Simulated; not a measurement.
# BaSrO2: the cost of one run

Program: an electronic-structure code. Level of theory: DFT PBE, scalar-relativistic, plane waves, PAW. These are calculated values, not measurements.

### Step 1. The starting structure

The structure is tetragonal, space group P4/mmm (No. 123). The conventional cell has a = 3.842 Å, b = 3.842 Å, c = 5.428 Å, α = 90.00°, β = 90.00°, γ = 90.00°. Ba (site symmetry 4/mmm) is surrounded by 6 O at 2.71 to 2.72 Å. Around Sr (site symmetry 4/mmm) lie 6 O at 2.71 to 2.72 Å. Around O (site symmetry 4/mmm) lie 2 Ba at 2.71 Å and 4 Sr at 2.72 Å. O (site symmetry 4/mmm) has 2 Sr at 2.71 Å and 4 Ba at 2.72 Å as nearest neighbours.

Structure file:

```
CELL_PARAMETERS angstrom
3.84186 0.00000 0.00000
0.00000 3.84186 0.00000
0.00000 0.00000 5.42780
ATOMIC_POSITIONS crystal
Ba 0.50000 0.50000 0.50000
Sr 0.00000 0.00000 0.00000
O 0.50000 0.50000 0.00000
O 0.00000 0.00000 0.50000
```

The structure comes from the Materials Project (structure only).

### Step 2. A distortion that keeps the symmetry

Against the listed cell: strain xx, yy, zz, yz, xz, xy = -1.5, -1.5, -4.5, +0.0, +0.0, +0.0 %.

Input file input.yaml:

```yaml
crystal:
  lattice:
    - [3.7845364936, 0.0, 0.0]
    - [0.0, 3.7845364936, 0.0]
    - [0.0, 0.0, 5.1839813138]
  atoms:
    - { symbol: Ba, position: [0.5, 0.5, 0.5] }
    - { symbol: Sr, position: [0.0, 0.0, 0.0] }
    - { symbol: O, position: [0.5, 0.5, 0.0] }
    - { symbol: O, position: [0.0, 0.0, 0.5] }
basis:
  ecutwfc: 420
kpoints:
  mp_grid: { grid: [8, 8, 6] }
hamiltonian:
  xc: pbe
scf:
  occupations: { method: gaussian, width: 0.02 }
output:
  forces: true
  stress: true
  eigenvalues: true
```

On the command line:

```bash
dft run input.yaml --threads 1 --pin off --max-ram 1331MiB --backend cpu --events-out ev --progress --plain --runs-dir out
```

Q: Estimate wall time and peak memory on 1 thread of an x86-64 CPU, shared host.

About 11 s, with a peak of 0.4 GiB.
